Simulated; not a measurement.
# CS2: the cost of one run

Computed with an electronic-structure code (reference: DFT PBE, plane waves, PAW, scalar-relativistic, no spin polarisation, unless a step's input says otherwise).

## (1) The starting structure

Symmetry: C2/m, No. 12, monoclinic system. The conventional cell has a = 5.685 Å, b = 3.322 Å, c = 10.569 Å, α = 90.00°, β = 95.22°, γ = 90.00°. S (site symmetry m) has 3 C at 2.31 Å as nearest neighbours. C (site symmetry 2/m) is surrounded by 6 S at 2.31 Å.

As a file:

```
S C
1.0
     2.84243    1.66078    0.00000
     2.84243   -1.66078    0.00000
     0.96122    0.00000  -10.52532
S C
2 1
Direct
  0.31420 0.31420 0.12400
  0.68580 0.68580 0.87600
  0.00000 0.00000 0.00000
```

## (2) The reference run

The input, input.yaml:

```yaml
crystal:
  lattice:
    - [2.842431, 1.660776, 0.0]
    - [2.842431, -1.660776, 0.0]
    - [0.961217, 0.0, -10.52532]
  atoms:
    - { symbol: S, position: [0.3142, 0.3142, 0.124] }
    - { symbol: S, position: [0.6858, 0.6858, 0.876] }
    - { symbol: C, position: [0.0, 0.0, 0.0] }
  symmetry: { tolerance: 0.0003 }
kpoints:
  mp_grid: { grid: [6, 6, 2], shift: [0, 0, 0] }
magnetization:
  spin_polarized: false
scf:
  occupations: { method: fermi_dirac }
hamiltonian:
  pseudopotentials: { kind: paw }
  xc: pbe
basis:
  ecutwfc: 420
output:
  forces: true
  stress: true
  eigenvalues: true
```

Run with:

```sh
$ dft run input.yaml --threads 1 --pin off --max-ram 2560MiB --backend cpu --events-out ev --progress --plain --runs-dir out
```

Q: Estimate wall time and peak memory on 1 thread of Arm Neoverse V2, shared host.

About 1.5 s, with a peak of 0.33 GiB.
